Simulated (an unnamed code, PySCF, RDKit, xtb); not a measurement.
# Solving MgSi2H4ClF, step by step, part 2 of 2

Given the formula MgSi2H4ClF and nothing else, which arrangement of the atoms is the most stable in the gas at 298.15 K, and what are its properties?

xtb, the unnamed code and PySCF; isolated molecules. The steps go on from the part before.

### 10 Energies at the top level

Single points at CCSD(T)/def2-SVP + MP2/def2-TZVPP - MP2/def2-SVP on the refined geometries decide the order.

c778a, CCSD(T)/def2-SVP:

Contents of input.yaml:

```yaml
crystal:
  periodic: [false, false, false]
  atoms:
    - {symbol: Cl, position_ang: [0.597039, -2.782481, 1.303617]}
    - {symbol: F, position_ang: [1.608432, 0.553384, 2.438312]}
    - {symbol: Mg, position_ang: [0.765528, -0.591213, 0.984157]}
    - {symbol: Si, position_ang: [1.599560, 2.212742, 1.899207]}
    - {symbol: Si, position_ang: [0.575141, 1.742590, -0.152958]}
    - {symbol: H, position_ang: [0.860114, 2.891919, 2.995446]}
    - {symbol: H, position_ang: [3.039377, 2.573596, 1.979942]}
    - {symbol: H, position_ang: [1.475873, 2.211187, -1.245995]}
    - {symbol: H, position_ang: [-0.691669, 2.526124, -0.236121]}
basis:
  gaussian:
    orbitals: def2-SVP
correlation:
  method: ccsd_t
  frozen_orbitals: {F: 1, Si: 5, Mg: 1, H: 0, Cl: 5}
```

On the command line:

```
dft run input.yaml --threads 2 --pin off --max-ram 4350MiB --events-out events.jsonl --progress --plain --runs-dir runs
```

The program printed, shortened:

```text
Warning: RAYON_NUM_THREADS=2 ignored (pool sized by the plan → 2); use --threads N
Functional definition: HF
  name "HF"
[...]
976 factors; integrals over basis functions are off by at most 1.1e-3 eV
[...]
mean field -36420.07024654 eV, -1338.4128951501 hartree, gradient 2.7e-6 eV, S^2 0.000000; 0 other end points of the search recorded, 0 dependent functions left out
17 core orbitals not correlated: weight in the atoms' cores, before any rotation towards them, 1.000 or more for the frozen orbitals, at most 0.000 for the correlated occupied ones
reference -36420.07024654 eV, -1338.4128951501 hartree; 18, 18 occupied and 71, 71 virtual orbitals, 976 factors
second order -14.97913555 eV of doubles, -0.00000000 eV of singles
cycle   1  -15.93669416 eV  change   -9.6e-1 eV  update   9.9e-2
[...]
cycle   9  -16.46179558 eV  change   -3.3e-5 eV  update   2.4e-5
perturbative correction -0.36261100 eV, -0.0133257083 hartree
Total energy: -36436.89465312 eV, -1339.0311806877 hartree
```

It took 8.4 s on 2 threads of Intel Xeon at 2.70GHz, shared host.

### 11 c778a at MP2/def2-TZVPP

Contents of input.yaml:

```yaml
crystal:
  periodic: [false, false, false]
  atoms:
    - symbol: Cl
      position_ang: [0.597039, -2.782481, 1.303617]
    - symbol: F
      position_ang: [1.608432, 0.553384, 2.438312]
    - symbol: Mg
      position_ang: [0.765528, -0.591213, 0.984157]
    - symbol: Si
      position_ang: [1.599560, 2.212742, 1.899207]
    - symbol: Si
      position_ang: [0.575141, 1.742590, -0.152958]
    - symbol: H
      position_ang: [0.860114, 2.891919, 2.995446]
    - symbol: H
      position_ang: [3.039377, 2.573596, 1.979942]
    - symbol: H
      position_ang: [1.475873, 2.211187, -1.245995]
    - symbol: H
      position_ang: [-0.691669, 2.526124, -0.236121]
basis:
  gaussian:
    orbitals: def2-TZVPP
magnetization:
  spin_polarized: false
  initial_magnetization: 0
correlation:
  method: mp2
  frozen_orbitals: {F: 1, Si: 5, Mg: 1, H: 0, Cl: 5}
```

On the command line:

```
dft run input.yaml --threads 2 --pin off --max-ram 4350MiB --events-out events.jsonl --progress --plain --runs-dir runs
```

The program printed, shortened:

```text
Warning: RAYON_NUM_THREADS=2 ignored (pool sized by the plan → 2); use --threads N
[... 2 set-up lines as earlier in the session ...]
[...]
1519 factors; integrals over basis functions are off by at most 1.2e-3 eV
[...]
mean field -36435.19989422 eV, -1338.9688994471 hartree, gradient 1.0e-6 eV, S^2 0.000000; 0 other end points of the search recorded, 0 dependent functions left out
17 core orbitals not correlated: weight in the atoms' cores, before any rotation towards them, 1.000 or more for the frozen orbitals, at most 0.000 for the correlated occupied ones
reference -36435.19989422 eV, -1338.9688994471 hartree; 18, 18 occupied and 210, 210 virtual orbitals, 1519 factors
second order -23.99089622 eV of doubles, -0.00000000 eV of singles
Total energy: -36459.19079044 eV, -1339.8505486216 hartree
```

It took 6.6 s on 2 threads of Intel Xeon at 2.70GHz, shared host; peak memory 0.6 GiB.

### 12 c083a at CCSD(T)/def2-SVP

Contents of input.yaml:

```yaml
crystal:
  periodic: [false, false, false]
  atoms:
    - symbol: Cl
      position_ang: [-1.046161, 1.161889, 0.957852]
    - symbol: F
      position_ang: [-0.402767, 2.049145, 4.534496]
    - symbol: Mg
      position_ang: [0.417079, 1.711966, 3.029010]
    - symbol: Si
      position_ang: [2.405277, 1.385586, 1.404768]
    - symbol: Si
      position_ang: [0.787353, 0.931453, -0.249831]
    - symbol: H
      position_ang: [3.223908, 2.514761, 0.867759]
    - symbol: H
      position_ang: [3.301439, 0.189836, 1.430412]
    - symbol: H
      position_ang: [0.541460, 1.899756, -1.350140]
    - symbol: H
      position_ang: [0.619866, -0.445564, -0.783222]
basis:
  gaussian: {orbitals: def2-SVP}
correlation: {method: ccsd_t, frozen_orbitals: {F: 1, Si: 5, Mg: 1, H: 0, Cl: 5}}
```

On the command line:

```
dft run input.yaml --threads 2 --pin off --max-ram 4350MiB --events-out events.jsonl --progress --plain --runs-dir runs
```

The program printed, shortened:

```text
Warning: RAYON_NUM_THREADS=2 ignored (pool sized by the plan → 2); use --threads N
[... 2 set-up lines as earlier in the session ...]
[...]
975 factors; integrals over basis functions are off by at most 9.5e-4 eV
[...]
mean field -36419.38306977 eV, -1338.3876418696 hartree, gradient 5.2e-6 eV, S^2 0.000000; 0 other end points of the search recorded, 0 dependent functions left out
17 core orbitals not correlated: weight in the atoms' cores, before any rotation towards them, 1.000 or more for the frozen orbitals, at most 0.000 for the correlated occupied ones
reference -36419.38306977 eV, -1338.3876418696 hartree; 18, 18 occupied and 71, 71 virtual orbitals, 975 factors
second order -15.13586424 eV of doubles, -0.00000000 eV of singles
cycle   1  -16.04502827 eV  change   -9.1e-1 eV  update   1.1e-1
[...]
cycle   9  -16.58473150 eV  change   -1.9e-5 eV  update   4.4e-5
perturbative correction -0.37309444 eV, -0.0137109678 hartree
Total energy: -36436.34089571 eV, -1339.0108304786 hartree
```

Wall time 8.4 s (2 threads of Intel Xeon at 2.70GHz, shared host).

### 13 Free energies and the winner

Energies in kcal/mol from c778a; G adds the thermal terms to the CCSD(T)/def2-SVP + MP2/def2-TZVPP - MP2/def2-SVP energy.

```
label                       SMILES     spin  B3LYP/6-31G*  HF/def2-SVP  MP2/def2-SVP  CCSD(T)/def2-SVP + MP2/def2-TZVPP - MP2/def2-SVP     G  share at equilibrium     T1
c778a  [Cl][Mg]1[F][SiH2][SiH2]1 ‡  singlet           0.0          0.0           0.0                                               0.0   0.0               100.0 %  0.011
c083a  [F][Mg]1[SiH2][SiH2][Cl]1 ‡  singlet          15.8         15.8          12.2                                              11.4  10.6               < 0.1 %  0.012
c861a      [F][Mg][Si@H]([SiH3])Cl  singlet          22.4         23.0          22.6                                              18.8  16.7               < 0.1 %  0.012
```

‡ marks the bonded skeleton alone, with all bonds drawn single: no Lewis structure was assigned that passes a check against the bond lengths.

Lowest found: c778a, `[Cl][Mg]1[F][SiH2][SiH2]1` ‡, a singlet of point group Cs. Bond lengths: Cl1–Mg3 2.221 Å, F2–Mg3 2.034 Å, F2–Si4 1.745 Å, Mg3–Si5 2.603 Å, Si4–Si5 2.341 Å, Si4–H6 1.487 Å, Si4–H7 1.487 Å, Si5–H8 1.492 Å, Si5–H9 1.492 Å. Some angles: Cl1–Mg3–F2 118.9°, Cl1–Mg3–Si5 160.4°, F2–Mg3–Si5 80.7°, Mg3–F2–Si4 108.2°, F2–Si4–Si5 94.7°, Mg3–Si5–Si4 76.4°, F2–Si4–H6 102.1°, F2–Si4–H7 102.1°, Si5–Si4–H6 121.4°, Si5–Si4–H7 121.3°.

```xyz
9

Cl    0.5970   -2.7825    1.3036
F     1.6084    0.5534    2.4383
Mg    0.7655   -0.5912    0.9842
Si    1.5996    2.2127    1.8992
Si    0.5751    1.7426   -0.1530
H     0.8601    2.8919    2.9954
H     3.0394    2.5736    1.9799
H     1.4759    2.2112   -1.2460
H    -0.6917    2.5261   -0.2361
```

‡ marks the bonded skeleton alone, with all bonds drawn single: no Lewis structure was assigned that passes a check against the bond lengths.

### 14 Density, orbitals and dipole (PBE0/def2-TZVPD)

Contents of input.yaml:

```yaml
crystal:
  periodic: [false, false, false]
  atoms:
    - {symbol: Cl, position_ang: [0.597039, -2.782481, 1.303617]}
    - {symbol: F, position_ang: [1.608432, 0.553384, 2.438312]}
    - {symbol: Mg, position_ang: [0.765528, -0.591213, 0.984157]}
    - {symbol: Si, position_ang: [1.599560, 2.212742, 1.899207]}
    - {symbol: Si, position_ang: [0.575141, 1.742590, -0.152958]}
    - {symbol: H, position_ang: [0.860114, 2.891919, 2.995446]}
    - {symbol: H, position_ang: [3.039377, 2.573596, 1.979942]}
    - {symbol: H, position_ang: [1.475873, 2.211187, -1.245995]}
    - {symbol: H, position_ang: [-0.691669, 2.526124, -0.236121]}
basis:
  gaussian:
    orbitals: def2-TZVPD
magnetization:
  spin_polarized: false
hamiltonian:
  xc: {name: PBE0}
output:
  forces: true
  orbitals: {seedname: orbitals}
```

On the command line:

```
dft run input.yaml --threads 2 --pin off --max-ram 4350MiB --events-out events.jsonl --progress --plain --runs-dir runs
```

The program printed, shortened:

```text
Warning: RAYON_NUM_THREADS=2 ignored (pool sized by the plan → 2); use --threads N
Functional definition: PBE0
  name "PBE0"
[...]
1609 factors; their error is unknown
[...]
mean field -36494.16473884 eV, -1341.1358175190 hartree, gradient 1.3e-5 eV, S^2 0.000000; 0 other end points of the search recorded, 0 dependent functions left out
[...]
reference -36494.16479107 eV, -1341.1358194384 hartree; 35, 35 occupied and 208, 208 virtual orbitals, 1609 factors
[...]
Atom 4 at     0.575141     1.742590    -0.152958 Å, force     0.044845     0.045134     0.082206 eV/Å
Atom 5 at     0.860114     2.891919     2.995446 Å, force     0.009480    -0.060549    -0.024216 eV/Å
Atom 6 at     3.039377     2.573596     1.979942 Å, force    -0.038332    -0.053386    -0.001907 eV/Å
Atom 7 at     1.475873     2.211187    -1.245995 Å, force     0.004620    -0.027224     0.042610 eV/Å
Atom 8 at    -0.691669     2.526124    -0.236121 Å, force     0.022880    -0.029825     0.034146 eV/Å
Dipole moment:     0.128997     0.848169     0.013359 e Å
```

Wall time 9.9 s (2 threads of Intel Xeon at 2.70GHz, shared host); peak memory 0.85 GiB.

### 15 Frequencies after a tight-binding relaxation (GFN2-xTB)

Contents of start.xyz:

```xyz
9
c778a
Cl     0.597039    -2.782481     1.303617
F      1.608432     0.553384     2.438312
Mg     0.765528    -0.591213     0.984157
Si     1.599560     2.212742     1.899207
Si     0.575141     1.742590    -0.152958
H      0.860114     2.891919     2.995446
H      3.039377     2.573596     1.979942
H      1.475873     2.211187    -1.245995
H     -0.691669     2.526124    -0.236121
```

On the command line:

```
xtb start.xyz --gfn 2 --ohess tight
```

The program printed, shortened:

```text
[...]
         ::                     SUMMARY                     ::
         :::::::::::::::::::::::::::::::::::::::::::::::::::::
         :: total energy             -15.439670354959 Eh    ::
         :: gradient norm              0.000142748974 Eh/a0 ::
         :: HOMO-LUMO gap              2.786057308311 eV    ::
         ::.................................................::
         :: SCC energy               -15.495482455673 Eh    ::
         :: -> isotropic ES            0.080891324574 Eh    ::
         :: -> anisotropic ES         -0.001244026771 Eh    ::
         :: -> anisotropic XC         -0.000676871241 Eh    ::
         :: -> dispersion             -0.006203414950 Eh    ::
         :: repulsion energy           0.055812100715 Eh    ::
         :: add. restraining           0.000000000000 Eh    ::
         :: total charge               0.000000000000 e     ::
         :::::::::::::::::::::::::::::::::::::::::::::::::::::
[...]
          | TOTAL ENERGY              -15.439670355006 Eh   |
          | TOTAL ENTHALPY            -15.395041124815 Eh   |
          | TOTAL FREE ENERGY         -15.439020982393 Eh   |
          | GRADIENT NORM               0.000142549371 Eh/α |
[...]
```

### 16 Electronic excitations (TD-B3LYP/def2-SVPD)

An in-house driver calls PySCF's response routines at TD-B3LYP/def2-SVPD; it has no typed input.

The program printed:

```text
coarse grid: 10064 points
cycle   1  E = -1341.0603672938  dE =  4.934e-02  |g| = 5.369e-01  |ddm| = 3.349e+00
cycle   2  E = -1340.9830718735  dE =  7.730e-02  |g| = 8.630e-01  |ddm| = 1.521e+00
cycle   3  E = -1341.1255688971  dE = -1.425e-01  |g| = 7.193e-02  |ddm| = 8.239e-01
cycle   4  E = -1341.1266327771  dE = -1.064e-03  |g| = 3.079e-02  |ddm| = 1.458e-01
cycle   5  E = -1341.1268791991  dE = -2.464e-04  |g| = 3.756e-03  |ddm| = 4.166e-02
cycle   6  E = -1341.1268835609  dE = -4.362e-06  |g| = 9.853e-04  |ddm| = 8.266e-03
final grid: 80224 points
cycle   7  E = -1341.2735624925  dE = -1.229e-05  |g| = 3.326e-03  |ddm| = 2.831e-02
cycle   8  E = -1341.2735605689  dE =  1.924e-06  |g| = 4.797e-03  |ddm| = 7.422e-03
cycle   9  E = -1341.2735645538  dE = -3.985e-06  |g| = 4.980e-04  |ddm| = 4.058e-03
cycle  10  E = -1341.2735646047  dE = -5.088e-08  |g| = 1.148e-04  |ddm| = 8.304e-04
cycle  11  E = -1341.2735646087  dE = -4.045e-09  |g| = 2.521e-05  |ddm| = 2.192e-04
cycle  12  E = -1341.2735646089  dE = -1.983e-10  |g| = 6.185e-06  |ddm| = 4.535e-05
converged SCF energy = -1341.2735646089

Static polarisability (au): isotropic 103.150, principal 83.575 102.906 122.967

Singlet excitations
state   eV       nm        f      main configurations
  1   4.5528    272.3   0.01982   H->L+1 0.98
  2   4.8324    256.6   0.12741   H->L 0.95
  3   5.2566    235.9   0.37971   H->L+2 0.95
  4   5.7344    216.2   0.00000   H-1->L+1 0.99
  5   5.8037    213.6   0.00164   H-1->L 0.52, H-2->L+1 0.46
  6   5.8554    211.7   0.00328   H-2->L 0.95
  7   5.9040    210.0   0.03510   H-2->L+1 0.30, H->L+3 0.23, H-1->L 0.22
  8   5.9389    208.8   0.10524   H->L+3 0.70, H-2->L+1 0.14, H-1->L 0.10

Triplet excitations (Tamm-Dancoff, eV): 3.8958 3.9213 4.4893
```

The roots found:

```
excited state  energy (eV)  strength
            1        4.553    0.0198
            2        4.832    0.1274
            3        5.257    0.3797
            4        5.734    0.0000
            5        5.804    0.0016
            6        5.855    0.0033
            7        5.904    0.0351
            8        5.939    0.1052
```

### 17 NMR shieldings (GIAO PBE0/pcSseg-1)

An in-house driver calls PySCF's response routines at GIAO PBE0/pcSseg-1; it has no typed input.

The program printed:

```text
coarse grid: 10064 points
cycle   1  E = -1340.8886174706  dE =  7.544e-02  |g| = 5.578e-01  |ddm| = 2.781e+00
cycle   2  E = -1340.8462902260  dE =  4.233e-02  |g| = 8.010e-01  |ddm| = 1.156e+00
cycle   3  E = -1340.9544066468  dE = -1.081e-01  |g| = 6.897e-02  |ddm| = 5.936e-01
cycle   4  E = -1340.9553583111  dE = -9.517e-04  |g| = 2.777e-02  |ddm| = 1.028e-01
cycle   5  E = -1340.9555029036  dE = -1.446e-04  |g| = 2.129e-03  |ddm| = 2.760e-02
cycle   6  E = -1340.9555038473  dE = -9.437e-07  |g| = 8.235e-04  |ddm| = 4.944e-03
final grid: 80224 points
cycle   7  E = -1340.9899950006  dE = -2.042e-05  |g| = 4.002e-03  |ddm| = 1.007e-02
cycle   8  E = -1340.9899951047  dE = -1.041e-07  |g| = 3.170e-03  |ddm| = 5.270e-03
cycle   9  E = -1340.9899966272  dE = -1.523e-06  |g| = 7.871e-04  |ddm| = 3.157e-03
cycle  10  E = -1340.9899967226  dE = -9.544e-08  |g| = 1.531e-04  |ddm| = 5.481e-04
cycle  11  E = -1340.9899967269  dE = -4.204e-09  |g| = 2.942e-05  |ddm| = 1.605e-04
cycle  12  E = -1340.9899967270  dE = -1.826e-10  |g| = 5.221e-06  |ddm| = 3.384e-05
converged SCF energy = -1340.9899967270

GIAO shielding tensors (ppm)
atom      isotropic    diamagn.    paramagn.     s11        s22        s33       span
  0 Cl    1035.420    1149.541    -114.121    967.267   1001.852   1137.141    169.874
  1 F      368.136     480.142    -112.006    298.407    340.009    465.993    167.587
  2 Mg     495.682     710.635    -214.953    416.279    419.170    651.597    235.318
  3 Si     288.046     876.700    -588.655    123.300    308.107    432.731    309.431
  4 Si     476.686     881.994    -405.308    439.741    484.135    506.183     66.442
  5 H       25.289      26.865      -1.576     21.181     24.374     30.313      9.132
  6 H       25.290      26.591      -1.301     21.181     24.375     30.313      9.132
  7 H       27.968      29.213      -1.245     24.437     25.478     33.989      9.551
  8 H       27.968      29.444      -1.476     24.437     25.478     33.988      9.551
```

Isotropic shieldings (absolute, not shifts):

```
atoms  shielding (ppm)
  Cl1           1035.4
   F2            368.1
  Mg3            495.7
  Si4            288.0
  Si5            476.7
   H6            25.29
   H7            25.29
   H8            27.97
   H9            27.97
```

### 18 The cation at the same geometry (PBE0/def2-TZVPD)

Edit input.yaml of step 14 so:

```diff
@@ -15,8 +15,7 @@
     orbitals: def2-TZVPD
+total_charge: 1
 magnetization:
-  spin_polarized: false
+  spin_polarized: true
+  initial_magnetization: 1
 hamiltonian:
   xc: {name: PBE0}
-output:
-  forces: true
-  orbitals: {seedname: orbitals}
```

On the command line:

```
dft run input.yaml --threads 2 --pin off --max-ram 4350MiB --events-out events.jsonl --progress --plain --runs-dir runs
```

The program printed, shortened:

```text
Warning: RAYON_NUM_THREADS=2 ignored (pool sized by the plan → 2); use --threads N
[... 2 set-up lines as earlier in the session ...]
[...]
1609 factors; their error is unknown
[...]
mean field -36485.29302568 eV, -1340.8097880738 hartree, gradient 1.5e-5 eV, S^2 0.757497; 6 other end points of the search recorded, 0 dependent functions left out
reference -36485.29308167 eV, -1340.8097901316 hartree; 35, 34 occupied and 208, 209 virtual orbitals, 1609 factors
Total energy: -36485.29308167 eV, -1340.8097901316 hartree
```

Run time: 30 s. Hardware: 2 threads of Intel Xeon at 2.70GHz, shared host; peak memory 1.2 GiB.

Difference from the parent: 8.87 eV.

### 19 The anion at the same geometry (PBE0/def2-TZVPD)

Edit input.yaml of step 18 so:

```diff
@@ -13,9 +13,6 @@
 basis:
-  gaussian:
-    orbitals: def2-TZVPD
-total_charge: 1
-magnetization:
-  spin_polarized: true
-  initial_magnetization: 1
-hamiltonian:
-  xc: {name: PBE0}
+  gaussian: {orbitals: def2-TZVPD}
+total_charge: -1
+hamiltonian: {xc: pbe0}
+scf: {lower_state_search: off}
+magnetization: {spin_polarized: true, initial_magnetization: 1}
```

On the command line:

```
dft run input.yaml --threads 2 --pin off --max-ram 4350MiB --events-out events.jsonl --progress --plain --runs-dir runs
```

The program printed, shortened:

```text
Warning: RAYON_NUM_THREADS=2 ignored (pool sized by the plan → 2); use --threads N
[... 2 set-up lines as earlier in the session ...]
[...]
1609 factors; their error is unknown
[...]
mean field -36494.22263944 eV, -1341.1379453269 hartree, gradient 3.8e-6 eV, S^2 0.755524; 0 other end points of the search recorded, 0 dependent functions left out
reference -36494.22269695 eV, -1341.1379474402 hartree; 36, 35 occupied and 207, 208 virtual orbitals, 1609 factors
Total energy: -36494.22269695 eV, -1341.1379474402 hartree
Checks for a lower state left out: stability, starts, cluster_reference, orbital_swaps, neighbouring_geometries, increment
```

Wall time 28 s (2 threads of Intel Xeon at 2.70GHz, shared host); peak memory 1.1 GiB.

Parent less the species with the added electron: 0.06 eV.

### 20 The triplet at the same geometry (PBE0/def2-TZVPD)

Edit input.yaml of step 19 so:

```diff
@@ -14,5 +14,3 @@
   gaussian: {orbitals: def2-TZVPD}
-total_charge: -1
+magnetization: {spin_polarized: true, initial_magnetization: 2}
 hamiltonian: {xc: pbe0}
-scf: {lower_state_search: off}
-magnetization: {spin_polarized: true, initial_magnetization: 1}
```

On the command line:

```
dft run input.yaml --threads 2 --pin off --max-ram 4350MiB --events-out events.jsonl --progress --plain --runs-dir runs
```

The program printed, shortened:

```text
Warning: RAYON_NUM_THREADS=2 ignored (pool sized by the plan → 2); use --threads N
[... 2 set-up lines as earlier in the session ...]
[...]
1609 factors; their error is unknown
[...]
mean field -36490.44228728 eV, -1340.9990199474 hartree, gradient 7.2e-6 eV, S^2 2.004617; 5 other end points of the search recorded, 0 dependent functions left out
reference -36490.44234343 eV, -1340.9990220109 hartree; 36, 34 occupied and 207, 209 virtual orbitals, 1609 factors
Total energy: -36490.44234343 eV, -1340.9990220109 hartree
```

It took 81 s on 2 threads of Intel Xeon at 2.70GHz, shared host; peak memory 1.5 GiB.

It lies 3.72 eV above the singlet.

### 21 Outcome

This closing draws on all 2 parts.

| quantity | value |
| --- | --- |
| lowest structure found | [Cl][Mg]1[F][SiH2][SiH2]1 ‡, singlet, Cs |
| next finalist | [F][Mg]1[SiH2][SiH2][Cl]1 ‡, singlet, 10.6 kcal/mol higher in G |
| share at equilibrium, among the finalists | 100.0 % |
| funnel | 62 starts, 50 minima at GFN2-xTB, 20 screening runs, 4 rescued, 5 relaxed, 3 ranked |
| harmonic wavenumbers, lowest and highest (B3LYP/6-31G*) | 61 and 2268 cm⁻¹ |
| rotational constants, same geometry | 0.1251, 0.0306, 0.02502 cm⁻¹ |
| dipole moment (PBE0/def2-TZVPD) | 4.12 D |
| HOMO energy (PBE0/def2-TZVPD) | -7.08 eV |
| LUMO energy (PBE0/def2-TZVPD) | -1.44 eV |
| HOMO–LUMO gap (PBE0/def2-TZVPD) | 5.64 eV |
| lowest excitation (TD-B3LYP/def2-SVPD) | 4.55 eV (f = 0.020) |
| strongest of the states computed, same level | 5.26 eV (f = 0.380) |
| lowest triplet excitation, same level, Tamm-Dancoff | 3.90 eV |
| vertical ionisation energy | 8.87 eV |
| vertical electron affinity | 0.06 eV |
| vertical triplet less singlet | +3.72 eV |

**Reading.** `[Cl][Mg]1[F][SiH2][SiH2]1` ‡ comes out lowest. The margin of 10.6 kcal/mol over the next finalist is beyond the usual error of the last level; it says nothing of structures that weren't ranked. B3LYP/6-31G*, HF/def2-SVP and MP2/def2-SVP already put its bonding pattern lowest among the structures in one piece. 28 minima inside the window were never screened. The search is not exhaustive (a finite list of starts, one conformer a finalist), so a lower isomer can't be ruled out. Patterns outside the rules of the enumeration were met only by chance. Bonds to the alkali or alkaline-earth atom are largely ionic, and its place along soft bends is ill-defined.

‡ marks the bonded skeleton alone, with all bonds drawn single: no Lewis structure was assigned that passes a check against the bond lengths.
